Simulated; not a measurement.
# SmB2Br: one candidate of a structure search

Aim: relax a trial structure of SmB2Br and see where it ends.

Computed with an electronic-structure code (DFT PBE, scalar-relativistic, plane waves, PAW; 4f electrons in the core of a trivalent norm-conserving potential, unless a step's input says otherwise).

## Step 1: The starting structure

It takes space group P6_3/mmc (No. 194, hexagonal). The conventional cell has a = 5.143 Å, b = 5.143 Å, c = 7.820 Å, α = 90.00°, β = 90.00°, γ = 120.00°. Around Sm (site symmetry -6m2) lie 2 B at 2.33 Å. Around B (site symmetry 3m) lie 1 Sm at 2.33 Å. Around Br (site symmetry -3m) lie 6 B at 2.99 Å.

As a file:

```xyz
8
Lattice="5.1432 0.0000 0.0000 -2.5716 4.4541 0.0000 0.0000 0.0000 7.8201" Properties=species:S:1:pos:R:3 pbc="T T T"
Sm    0.0000    2.9694    1.9550
Sm    2.5716    1.4847    5.8651
B     0.0000    2.9694    7.4492
B     0.0000    2.9694    4.2811
B     2.5716    1.4847    0.3710
B     2.5716    1.4847    3.5391
Br    0.0000    0.0000    0.0000
Br    0.0000    0.0000    3.9101
```

Recipe of the guess: random cell by space group and Wyckoff sites (P6_3/mmc, No. 194). Its size is a rough estimate.

## Step 2: Probe: one point on a coarse mesh

The input, input.yaml:

```yaml
crystal:
  lattice:
    - [5.1431903, 0.0, 0.0]
    - [-2.57159515, 4.45413346, 0.0]
    - [0.0, 0.0, 7.8201433]
  atoms:
    - { symbol: Sm, position: [0.33333333, 0.66666667, 0.25] }
    - { symbol: Sm, position: [0.66666667, 0.33333333, 0.75] }
    - { symbol: B, position: [0.33333333, 0.66666667, 0.95256113] }
    - { symbol: B, position: [0.33333333, 0.66666667, 0.54743887] }
    - { symbol: B, position: [0.66666667, 0.33333333, 0.04743887] }
    - { symbol: B, position: [0.66666667, 0.33333333, 0.45256113] }
    - { symbol: Br, position: [0.0, 0.0, 0.0] }
    - { symbol: Br, position: [0.0, 0.0, 0.5] }
basis:
  ecutwfc: 690
kpoints:
  mp_grid: { grid: [6, 6, 2] }
hamiltonian:
  xc: pbe
  pseudopotentials:
    kind: paw
    paw: { Sm: "pseudopotentials/pbe/nc/lanthanide_3plus/Sm.nc.paw" }
scf:
  occupations: { method: gaussian, width: 0.1 }
  lower_state_search: "off"
output:
  forces: true
  stress: true
  eigenvalues: true
```

The run is started by

```
$ dft run input.yaml --threads 1 --pin off --max-ram 2560MiB --backend cpu --events-out ev --progress --plain --runs-dir out
```

Standard output, shortened:

```text
[...]
SCF converged after 10 iterations
Free energy (F): -8359.770798 eV
[...]
E sigma→0 (E₀):  -8359.748827 eV
Entropy (-TS):   -0.043942 eV (-5.493 meV/atom)
Fermi energy:    6.967766 eV
[...]
--- Forces (eV/Å), atoms counted from 1 ---
  atom   1  Sm    -0.00000000     0.00000000    -0.00000000
  atom   2  Sm     0.00000000    -0.00000000     0.00000000
  atom   3  B      0.00000000    -0.00000000    -1.96900622
  atom   4  B     -0.00000000    -0.00000000     1.96900622
  atom   5  B     -0.00000000     0.00000000     1.96900622
  atom   6  B      0.00000000     0.00000000    -1.96900622
  atom   7  Br    -0.00000000    -0.00000000     0.00000000
  atom   8  Br    -0.00000000    -0.00000000     0.00000000
[...]
--- Stress (GPa, compression-positive) ---
       -6.833265      -0.000000       0.000000
       -0.000000      -6.833265      -0.000000
        0.000000      -0.000000      -1.382075
  P = ⅓ Tr σ = -5.0162 GPa (-50.162 kbar)
--- Band table (eV; the first three rows and the last of 14) ---
[...]
```

Wall time 32 s (1 thread of AMD EPYC (Zen 3), shared host); peak memory 0.54 GiB.

From the probe: pressure -5.0 GPa, largest force 1.97 eV/Å, gap on this mesh none (metal). A cheap, loose relaxation comes first.

## Step 3: Rough relaxation on the coarse mesh

input.yaml, as its differences from that of step 2:

```diff
@@ -30 +30,6 @@
   eigenvalues: true
+relax:
+  adjacent_minimum: "off"
+  f_tol: 0.04
+  max_steps: 70
+  cell: { stress_tol: 0.4 }
```

The run is started by

```
$ dft run input.yaml --threads 1 --pin off --max-ram 2560MiB --backend cpu --events-out ev --progress --plain --runs-dir out
```

Standard output:

```text
Warning: RAYON_NUM_THREADS=1 ignored (pool sized by the plan → 1); use --threads N
Sm: read from a norm-conserving record beside PAW files; such a site has no one-centre terms, and under a hybrid no exact exchange with its core (scaled_semilocal), whatever hamiltonian.pseudopotentials.frozen_core_exchange says
Engine: dft, x86_64-unknown-linux-gnu
Pseudopotentials: kind: paw
Pseudopotential: Sm, nc, valence charge 11, recommended cutoff 680.284656 eV (normal), <dir>
Pseudopotential: B, paw, valence charge 3, recommended cutoff 420 eV (normal), B.paw
Pseudopotential: Br, paw, valence charge 7, recommended cutoff 420 eV (normal), Br.paw
Functional definition: PBE
  parameter kappa = 0.804
  parameter beta = 0.06672455060314922
  exchange = pbe_x(kappa = kappa, mu = beta*pi^2/3)
  correlation = pbe_c(beta = beta)
Crystal: 8 atoms, lattice volume = 179.147 Å³
Basis set: ecut = 690 eV, 7317 PW (Γ), exchange–correlation on 90×90×144 points (8 copies of the dense FFT grid, shifted against one another)
Bands: 32, of which v1, the nominal top of the filled ones, is band 24 counted from 1 (23 counted from 0)
Symmetry: 24 space group operations
Space group: P63/mmc (ITA 194), of the structure as read, at distance tolerance 5.6e-5 Å
k-points: 14 of 72
Non-local potential: Sm, projectors of the file, l = 0: 2, l = 1: 2, l = 2: 2, l = 3: 1
Non-local potential: B, projectors of the file, l = 0: 2, l = 1: 2, l = 2: 1
Non-local potential: Br, projectors of the file, l = 0: 2, l = 1: 2, l = 2: 2
PAW form: soft (Blöchl's): semilocal exchange-correlation on the pseudo side does not see the compensation charge
PAW one-centre angular grid: B, 110 points (default); XC on 64 Gauss nodes
PAW one-centre angular grid: Br, 110 points (default); XC on 64 Gauss nodes
Initial density: superposition of atomic densities (chi_scale 0.1, normalization cell, long waves kept (reshape's long-wave potential 0.00 eV rms))
Initial wavefunctions: pseudopotential atomic-orbital guess
Functional: x = pbe(κ = 0.804, μ = 0.2195149727645171), c = pbe(β = 0.06672455060314922)
SCF iter   1: F=—  HF=-8367.510051 eV  |F-HF|=—  |Δ(HF+E_count)|=         —  Δρ=8.92e-2  dr2=4.17e1  ethr=3.10e-3  ⟨swp⟩=6.3  Hψ=2006  notcnv=0
preconditioner: auto → Kerker (q_TF=auto, 2.191 Å⁻¹)  [metal: Δε(μ)=0.013 eV  Ē_g=5.600 eV  σ=0.100 eV  W_gap=0.07  n_scr=34 (ndim 8)  ℏωp=15.7 eV  f_vac=0.000  D(μ)=11.63/eV (n_scr^D=110)]
SCF iter   2: F=—  HF=-8362.036354 eV  |F-HF|=—  |Δ(HF+E_count)|=    5.47e0  Δρ=4.11e-2  dr2=9.93e0  ethr=3.10e-3  ⟨swp⟩=3.0  Hψ=941  notcnv=0  defer=25
SCF iter   3: F=—  HF=-8360.048806 eV  |F-HF|=—  |Δ(HF+E_count)|=    1.99e0  Δρ=1.19e-2  dr2=1.01e0  ethr=3.10e-3  ⟨swp⟩=3.4  Hψ=877  notcnv=0  defer=29
SCF iter   4: F=—  HF=-8359.776982 eV  |F-HF|=—  |Δ(HF+E_count)|=   2.72e-1  Δρ=4.36e-3  dr2=5.17e-2  ethr=2.11e-3  ⟨swp⟩=3.1  Hψ=848  notcnv=0  defer=31
SCF iter   5: F=—  HF=-8359.770277 eV  |F-HF|=—  |Δ(HF+E_count)|=   6.71e-3  Δρ=1.14e-3  dr2=4.01e-3  ethr=1.08e-4  ⟨swp⟩=2.7  Hψ=721  notcnv=0  defer=27
SCF iter   6: F=—  HF=-8359.770666 eV  |F-HF|=—  |Δ(HF+E_count)|=   3.89e-4  Δρ=3.06e-4  dr2=2.73e-4  ethr=8.34e-6  ⟨swp⟩=2.1  Hψ=677  notcnv=0  defer=27
SCF iter   7: F=—  HF=-8359.770803 eV  |F-HF|=—  |Δ(HF+E_count)|=   1.37e-4  Δρ=6.06e-5  dr2=1.02e-5  ethr=5.69e-7  ⟨swp⟩=2.1  Hψ=704  notcnv=0  defer=27
SCF iter   8: F=—  HF=-8359.770799 eV  |F-HF|=—  |Δ(HF+E_count)|=   4.09e-6  Δρ=2.25e-5  dr2=2.68e-6  ethr=2.12e-8  ⟨swp⟩=2.6  Hψ=720  notcnv=0  defer=27
SCF iter   9: F=—  HF=-8359.770798 eV  |F-HF|=—  |Δ(HF+E_count)|=   3.54e-7  Δρ=6.94e-6  dr2=2.79e-7  ethr=5.59e-9  ⟨swp⟩=2.2  Hψ=602  notcnv=0  defer=27
SCF iter  10: F=-8359.770798 eV  HF=-8359.770798 eV  |F-HF|=1.48e-9  |Δ(HF+E_count)|=   5.46e-8  Δρ=1.21e-6  dr2=4.09e-9  ethr=2.08e-10  ⟨swp⟩=13.7  Hψ=2560  notcnv=0
SCF 1 converged in 10 iterations: F = -8359.770798 eV  dr2 = 4.09e-9
relax step   1: F+E_penalty+E_count = -8359.77079817 eV  Δ(F+E_penalty+E_count) = +0.000e0 eV  max|allowed force component| = 1.969e0 eV/Å  Δτ_max = 0.0000 Å  P = -5.016 GPa  Ω = 179.147 Å³  (10 SCF iters, dr2 threshold 1.00e-7 eV, accepted)
Crystal: 8 atoms, lattice volume = 164.204 Å³
Basis set: ecut = 690 eV, 6801 PW (Γ), exchange–correlation on 90×90×144 points (8 copies of the dense FFT grid, shifted against one another)
Initial density: handed on by an earlier stage of this run
Initial wavefunctions: those handed on with the density
iter 1 solved again at ethr=8.74e-4 eV; its pass at ethr=3.10e-3 eV (dr2=4.19e-1 eV) is discarded
SCF iter   1: F=—  HF=-8361.838669 eV  |F-HF|=—  |Δ(HF+E_count)|=         —  Δρ=1.17e-2  dr2=4.28e-1  ethr=8.74e-4  ⟨swp⟩=2.1  Hψ=2929  notcnv=0
preconditioner: auto → Kerker (q_TF=auto, 2.223 Å⁻¹)  [metal: Δε(μ)=0.089 eV  Ē_g=6.689 eV  σ=0.100 eV  W_gap=0.47  n_scr=34 (ndim 8)  ℏωp=16.4 eV  f_vac=0.000  D(μ)=6.52/eV (n_scr^D=54)]
SCF iter   2: F=—  HF=-8361.770527 eV  |F-HF|=—  |Δ(HF+E_count)|=   6.81e-2  Δρ=6.73e-3  dr2=1.53e-1  ethr=8.74e-4  ⟨swp⟩=1.7  Hψ=501  notcnv=0
SCF iter   3: F=—  HF=-8361.735841 eV  |F-HF|=—  |Δ(HF+E_count)|=   3.47e-2  Δρ=1.19e-3  dr2=4.33e-3  ethr=3.19e-4  ⟨swp⟩=2.5  Hψ=793  notcnv=0
SCF iter   4: F=—  HF=-8361.735328 eV  |F-HF|=—  |Δ(HF+E_count)|=   5.13e-4  Δρ=2.27e-4  dr2=1.12e-4  ethr=9.01e-6  ⟨swp⟩=2.5  Hψ=809  notcnv=0
SCF iter   5: F=—  HF=-8361.735330 eV  |F-HF|=—  |Δ(HF+E_count)|=   2.00e-6  Δρ=6.72e-5  dr2=1.23e-5  ethr=2.33e-7  ⟨swp⟩=2.5  Hψ=756  notcnv=0
SCF iter   6: F=—  HF=-8361.735333 eV  |F-HF|=—  |Δ(HF+E_count)|=   3.13e-6  Δρ=1.82e-5  dr2=1.06e-6  ethr=2.55e-8  ⟨swp⟩=2.1  Hψ=701  notcnv=0
SCF iter   7: F=-8361.735333 eV  HF=-8361.735333 eV  |F-HF|=7.21e-9  |Δ(HF+E_count)|=   3.29e-7  Δρ=4.21e-6  dr2=3.95e-8  ethr=1.67e-9  ⟨swp⟩=9.5  Hψ=2300  notcnv=0
SCF 2 converged in 7 iterations: F = -8361.735333 eV  dr2 = 3.95e-8
relax step   2: F+E_penalty+E_count = -8361.73533338 eV  Δ(F+E_penalty+E_count) = -1.965e0 eV  max|allowed force component| = 1.827e0 eV/Å  Δτ_max = 0.1948 Å  P = -5.680 GPa  Ω = 164.204 Å³  energy of the carried Pulay correction = +1.919e-4 eV  (7 SCF iters, dr2 threshold 8.00e-7 eV, accepted)
Crystal: 8 atoms, lattice volume = 151.781 Å³
Basis set: ecut = 690 eV, 6223 PW (Γ), exchange–correlation on 90×90×144 points (8 copies of the dense FFT grid, shifted against one another)
iter 1 solved again at ethr=1.73e-3 eV; its pass at ethr=3.10e-3 eV (dr2=8.31e-1 eV) is discarded
SCF iter   1: F=—  HF=-8364.032744 eV  |F-HF|=—  |Δ(HF+E_count)|=         —  Δρ=1.53e-2  dr2=8.42e-1  ethr=1.73e-3  ⟨swp⟩=1.4  Hψ=2792  notcnv=0
preconditioner: auto → Resta (q_TF=auto, 2.252 Å⁻¹)  ε∞=6.9  [insulator: Δε(μ)=0.105 eV  Ē_g=7.020 eV  σ=0.100 eV  W_gap=0.52  n_scr=22 (ndim 8)  ℏωp=17.0 eV  f_vac=0.000  D(μ)=4.61/eV (n_scr^D=34)  ε∞_Penn≈6.9]
SCF iter   2: F=—  HF=-8363.876075 eV  |F-HF|=—  |Δ(HF+E_count)|=   1.57e-1  Δρ=7.85e-3  dr2=2.35e-1  ethr=1.73e-3  ⟨swp⟩=2.3  Hψ=702  notcnv=0
preconditioner: auto → Kerker (q_TF=auto, 2.252 Å⁻¹)  [metal: Δε(μ)=0.105 eV  Ē_g=7.082 eV  σ=0.100 eV  W_gap=0.49  n_scr=22 (ndim 8)  ℏωp=17.0 eV  f_vac=0.000  D(μ)=5.47/eV (n_scr^D=34)]
SCF iter   3: F=—  HF=-8363.818674 eV  |F-HF|=—  |Δ(HF+E_count)|=   5.74e-2  Δρ=1.32e-3  dr2=4.13e-3  ethr=4.89e-4  ⟨swp⟩=2.4  Hψ=843  notcnv=0  defer=6
SCF iter   4: F=—  HF=-8363.817594 eV  |F-HF|=—  |Δ(HF+E_count)|=   1.08e-3  Δρ=2.15e-4  dr2=1.19e-4  ethr=8.61e-6  ⟨swp⟩=2.6  Hψ=861  notcnv=0  defer=6
SCF iter   5: F=—  HF=-8363.817580 eV  |F-HF|=—  |Δ(HF+E_count)|=   1.40e-5  Δρ=6.75e-5  dr2=1.07e-5  ethr=2.49e-7  ⟨swp⟩=2.7  Hψ=748  notcnv=0  defer=6
SCF iter   6: F=-8363.817582 eV  HF=-8363.817582 eV  |F-HF|=4.10e-9  |Δ(HF+E_count)|=   1.31e-6  Δρ=1.57e-5  dr2=6.98e-7  ethr=1.67e-9  ⟨swp⟩=9.6  Hψ=2668  notcnv=0
the search or the solves at the SCF's close seem to have found levels that the self-consistency loop had missed (the run counts 1). By its estimate they hold under 1e-12 electrons; where the run keeps them, the occupations were computed again with them
SCF 3 converged in 6 iterations: F = -8363.817582 eV  dr2 = 6.98e-7
relax step   3: F+E_penalty+E_count = -8363.81758176 eV  Δ(F+E_penalty+E_count) = -2.082e0 eV  max|allowed force component| = 2.566e0 eV/Å  Δτ_max = 0.1928 Å  P = -5.553 GPa  Ω = 151.781 Å³  energy of the carried Pulay correction = +3.647e-4 eV  (6 SCF iters, dr2 threshold 8.00e-7 eV, accepted)
[... 11 lines left out ...]
relax step   4: F+E_penalty+E_count = -8366.46694897 eV  Δ(F+E_penalty+E_count) = -2.649e0 eV  max|allowed force component| = 2.610e0 eV/Å  Δτ_max = 0.1944 Å  P = -2.922 GPa  Ω = 141.892 Å³  energy of the carried Pulay correction = +5.119e-4 eV  (7 SCF iters, dr2 threshold 8.00e-7 eV, accepted)
[... 11 lines left out ...]
relax step   5: F+E_penalty+E_count = -8366.28471255 eV  Δ(F+E_penalty+E_count) = +1.822e-1 eV  max|allowed force component| = 6.185e0 eV/Å  Δτ_max = 0.1969 Å  P = +8.433 GPa  Ω = 136.785 Å³  energy of the carried Pulay correction = +5.916e-4 eV  (7 SCF iters, dr2 threshold 8.00e-7 eV, rejected (line search))
[... 12 lines left out ...]
relax step   6: F+E_penalty+E_count = -8367.26750449 eV  Δ(F+E_penalty+E_count) = -8.006e-1 eV  max|allowed force component| = 4.953e-1 eV/Å  Δτ_max = 0.0984 Å  P = +0.655 GPa  Ω = 139.976 Å³  energy of the carried Pulay correction = +5.415e-4 eV  (8 SCF iters, accepted)
[... 12 lines left out ...]
relax step   7: F+E_penalty+E_count = -8367.29893521 eV  Δ(F+E_penalty+E_count) = -3.143e-2 eV  max|allowed force component| = 3.820e-2 eV/Å  Δτ_max = 0.0101 Å  P = +0.793 GPa  Ω = 141.204 Å³  energy of the carried Pulay correction = +5.225e-4 eV  (6 SCF iters, dr2 threshold 8.00e-7 eV, accepted)
[... 12 lines left out ...]
relax step   8: F+E_penalty+E_count = -8367.30902230 eV  Δ(F+E_penalty+E_count) = -1.009e-2 eV  max|allowed force component| = 2.052e-3 eV/Å  Δτ_max = 0.0039 Å  P = +0.184 GPa  Ω = 142.998 Å³  energy of the carried Pulay correction = +4.950e-4 eV  (6 SCF iters, dr2 threshold 8.00e-7 eV, accepted)
Basis set: ecut = 690 eV, 5909 PW (Γ), exchange–correlation on 90×90×120 points (8 copies of the dense FFT grid, shifted against one another)
Initial wavefunctions: pseudopotential atomic-orbital guess (no wavefunctions were taken with the density)
iter 1 solved again at ethr=1.29e-7 eV; its pass at ethr=3.10e-3 eV (dr2=6.19e-5 eV) is discarded
SCF iter   1: F=—  HF=-8367.308615 eV  |F-HF|=—  |Δ(HF+E_count)|=         —  Δρ=5.28e-5  dr2=2.39e-7  ethr=1.29e-7  ⟨swp⟩=5.1  Hψ=3645  notcnv=0
preconditioner: auto → Kerker (q_TF=auto, 2.274 Å⁻¹)  [metal: Δε(μ)=0.023 eV  Ē_g=11.627 eV  σ=0.100 eV  W_gap=0.13  n_scr=22 (ndim 8)  ℏωp=20.6 eV  f_vac=0.000  D(μ)=6.97/eV (n_scr^D=60)]
SCF iter   2: F=—  HF=-8367.308550 eV  |F-HF|=—  |Δ(HF+E_count)|=   6.52e-5  Δρ=2.74e-5  dr2=7.33e-8  ethr=4.97e-10  ⟨swp⟩=3.5  Hψ=971  notcnv=0
iter 3 did not close the SCF: its close was put off for the readings that it lacked (scf_convergence_deferred on its scf_iter line)
SCF iter   3: F=-8367.308551 eV  HF=-8367.308551 eV  |F-HF|=5.68e-10  |Δ(HF+E_count)|=   8.56e-7  Δρ=1.05e-6  dr2=2.82e-9  ethr=1.53e-10  ⟨swp⟩=2.2  Hψ=789  notcnv=0
iter 4 did not close the SCF: its close was put off for the readings that it lacked (scf_convergence_deferred on its scf_iter line)
SCF iter   4: F=-8367.308551 eV  HF=-8367.308551 eV  |F-HF|=1.16e-10  |Δ(HF+E_count)|=  2.16e-10  Δρ=4.21e-7  dr2=4.99e-10  ethr=5.88e-12  ⟨swp⟩=3.0  Hψ=723  notcnv=0
iter 5 did not close the SCF: its close was put off for the readings that it lacked (scf_convergence_deferred on its scf_iter line)
SCF iter   5: F=-8367.308551 eV  HF=-8367.308551 eV  |F-HF|=0.00e0  |Δ(HF+E_count)|=  5.46e-12  Δρ=9.34e-8  dr2=1.08e-11  ethr=1.04e-12  ⟨swp⟩=2.3  Hψ=702  notcnv=0
SCF iter   6: F=-8367.308551 eV  HF=-8367.308551 eV  |F-HF|=1.82e-12  |Δ(HF+E_count)|=  1.82e-12  Δρ=1.52e-8  dr2=4.17e-13  ethr=1.00e-12  ⟨swp⟩=3.0  Hψ=1308  notcnv=0
SCF 9 converged in 6 iterations: F = -8367.308551 eV  dr2 = 4.17e-13
relax step   9: F+E_penalty+E_count = -8367.30855066 eV  Δ(F+E_penalty+E_count) = +4.716e-4 eV  max|allowed force component| = 1.922e-3 eV/Å  Δτ_max = 0.0000 Å  P = +0.185 GPa  Ω = 142.998 Å³  stress off target by 2.61e-1 GPa  SCF on the basis re-selected at this cell (its energy is not comparable with the rows above)  (6 SCF iters)
basis re-selected at this cell: Δ(F+E_penalty+E_count) = +4.716e-4 eV, ΔP = +0.001 GPa vs the last step (what re-selecting the basis moved, of the pressure what is left beyond the Pulay correction that the steps carried, after the strain that the cell walked since its last selection, with what the two solves' SCF thresholds leave and, on support functions, any second-order correction that the steps lacked; it is no measure of the basis error at this ecutwfc). The dense FFT grid was sized anew with the basis: this SCF ran on 45×45×60 points, the steps before it on 45×45×72, so part of this shift can come from that change (see relax.cell in the input reference). This SCF's stress stands 2.61e-1 GPa from its target on what of the cell is left free (relax.cell.stress_tol is 4.00e-1 GPa) and its largest allowed force component is 1.92e-3 eV/Å (relax.f_tol is 4.00e-2 eV/Å): within both
SCF converged after 6 iterations
Free energy (F): -8367.308551 eV
Harris-Foulkes:  -8367.308551 eV  (|F-HF|=1.82e-12)
Internal energy: -8367.273725 eV  (E = F + TS)
E sigma→0 (E₀):  -8367.291138 eV
Entropy (-TS):   -0.034825 eV (-4.353 meV/atom)
Fermi energy:    8.730855 eV
--- Per-component energies (eV) ---
  E_band       = -142.768310
  E_kinetic    = 955.488520
  E_local      = -1256.537434  (includes V_loc(G=0)·N_el)
  E_nonlocal   = 261.911192
  E_hartree    = 326.986742
  E_xc         = -1192.729926
  E_vxc        = -723.017028  (∫ρ·V_xc dr)
  E_paw        = -4808.329157  (= ΣΔE_a)
  E_vpaw       = -34.587049  (= ΣTr[D̂ρ^β])
  E_aug_tail   = -0.000002  (compensation charges beyond the density's cutoff)
  E_ewald      = -2654.063659
  E_smearing   = -0.034825  (= −TS)
  E_closure    = -0.000000  (closes the sum)
  Σ components = -8367.308551   (vs F -8367.308551, Δ=0.00e0)
--- Forces (eV/Å), atoms counted from 1 ---
  atom   1  Sm     0.00000000    -0.00000000    -0.00000000
  atom   2  Sm     0.00000000     0.00000000     0.00000000
  atom   3  B      0.00000000    -0.00000000    -0.00192200
  atom   4  B     -0.00000000    -0.00000000     0.00192200
  atom   5  B     -0.00000000     0.00000000     0.00192200
  atom   6  B      0.00000000     0.00000000    -0.00192200
  atom   7  Br     0.00000000     0.00000000     0.00000000
  atom   8  Br     0.00000000     0.00000000     0.00000000
  max |Σ_I F_I| component: 5.09e-17 eV/Å
--- Stress (GPa, compression-positive) ---
        0.261464       0.000000      -0.000000
        0.000000       0.261464       0.000000
       -0.000000       0.000000       0.032814
  P = ⅓ Tr σ = 0.1852 GPa (1.852 kbar)
--- Band table (eV; the first three rows and the last of 14) ---
  k-point 0: bands = ["-31.8659", "-31.8586", "-11.3684", "-11.3039", "-11.3039", "-11.2724", "-11.2724", "-11.1703", "-7.1368", "-6.4916", "0.5424", "0.7773", "4.0137", "4.0137", "4.4228", "4.9804", "4.9804", "5.9845", "6.4137", "6.4711", "6.7098", "6.7098", "8.4072", "8.4667", "8.7026", "8.7026", "9.1955", "9.1955", "12.7979", "12.7979", "12.9000", "13.2261"]
  k-point 1: bands = ["-31.8622", "-31.8622", "-11.2882", "-11.2882", "-11.2882", "-11.2882", "-11.2734", "-11.2734", "-6.8273", "-6.8273", "0.8138", "0.8138", "4.3407", "4.3407", "4.3407", "4.3407", "4.8355", "4.8355", "5.9238", "5.9238", "7.7493", "7.7493", "7.7493", "7.7493", "9.5726", "9.5726", "10.7081", "10.7081", "10.7081", "10.7081", "14.1049", "14.1049"]
  k-point 2: bands = ["-31.8651", "-31.8587", "-11.3500", "-11.3227", "-11.3111", "-11.2940", "-11.2720", "-11.1782", "-7.0807", "-6.5078", "0.6041", "0.6691", "3.9759", "4.0410", "4.3989", "4.4499", "4.8094", "6.3365", "6.5536", "6.5723", "6.9434", "7.2499", "7.9722", "8.3462", "8.7361", "9.1641", "9.1659", "9.8723", "12.3578", "12.7215", "13.0321", "13.1686"]
  k-point 13: bands = ["-31.8610", "-31.8610", "-11.3624", "-11.3624", "-11.3468", "-11.3468", "-11.2150", "-11.2150", "-6.7396", "-6.7396", "0.8620", "0.8620", "2.8883", "2.8883", "4.8754", "4.8754", "4.9731", "4.9731", "6.5940", "6.5940", "7.9617", "7.9617", "9.0498", "9.0498", "9.5889", "9.5889", "11.2626", "11.2626", "12.3706", "12.3706", "12.9344", "12.9344"]
--- Relaxed structure (8 steps of the walk, 7 accepted, 1 SCFs on fresh bases) ---
  F+E_penalty+E_count = -8367.30855066 eV   max|allowed force component| = 1.922e-3 eV/Å   (the final SCF, on the basis selected at the relaxed cell)
  cell:  # Å, volume = 142.9981 Å³
    - [4.920916081263213, 1.171417326777257e-34, 1.629891426295824e-17]
    - [-2.4604580406316066, 4.261638336265312, -8.14945713147912e-18]
    - [2.4782253364759755e-17, -5.343367144529277e-34, 6.818795736929114]
  atoms:
    - { symbol: Sm, position: [0.33333333333333326, 0.6666666666666665, 0.25] }
    - { symbol: Sm, position: [0.6666666666666666, 0.33333333333333326, 0.7500000000000001] }
    - { symbol: B, position: [0.33333333333333326, 0.6666666666666665, 0.8647721073959234] }
    - { symbol: B, position: [0.33333333333333326, 0.6666666666666665, 0.6352278926040766] }
    - { symbol: B, position: [0.6666666666666666, 0.33333333333333326, 0.13522789260407658] }
    - { symbol: B, position: [0.6666666666666666, 0.33333333333333326, 0.3647721073959235] }
    - { symbol: Br, position: [-1.6398741707774529e-34, -4.166273341233363e-36, -8.873103263858642e-19] }
    - { symbol: Br, position: [0.0, 2.0155754812993884e-35, 0.5] }
```

It took 4.6 min on 1 thread of AMD EPYC (Zen 3), shared host; peak memory 0.57 GiB.

Step by step:

```
step  energy from step 1 (eV/cell)  largest force component (eV/Å)  pressure (GPa)  volume (Å³)
   1                        0.0000                          1.9690           -5.02       179.15
   2                       -1.9645                          1.8266           -5.68       164.20
   3                       -4.0468                          2.5656           -5.55       151.78
   4                       -6.6962                          2.6098           -2.92       141.89
   5                       -6.5139                          6.1846            8.43       136.79
   6                       -7.4967                          0.4953            0.66       139.98
   7                       -7.5281                          0.0382            0.79       141.20
   8                       -7.5382                          0.0021            0.18       143.00
   9                       -7.5378                          0.0019            0.19       143.00
```

Step 1 is the start. Step 9 repeats the geometry before it on a plane-wave basis chosen anew for that cell, so its energy need not be comparable with the rows above. Step 5 was tried and not accepted.

|  | before | after | change |
| --- | --- | --- | --- |
| a (Å) | 5.143 | 4.921 | -4.3 % |
| b (Å) | 5.143 | 4.921 | -4.3 % |
| c (Å) | 7.820 | 6.819 | -12.8 % |
| volume (Å³/atom) | 22.39 | 17.87 | -20.2 % |
| shortest distance (Å) | 2.326 | 1.565 | -32.7 % |
| space group (0.01 Å) | P6_3/mmc | P6_3/mmc | same |

The run keeps the 24 symmetry operations of the start, so it could not have lowered the symmetry.

(Part 1 of 3 ends here.)
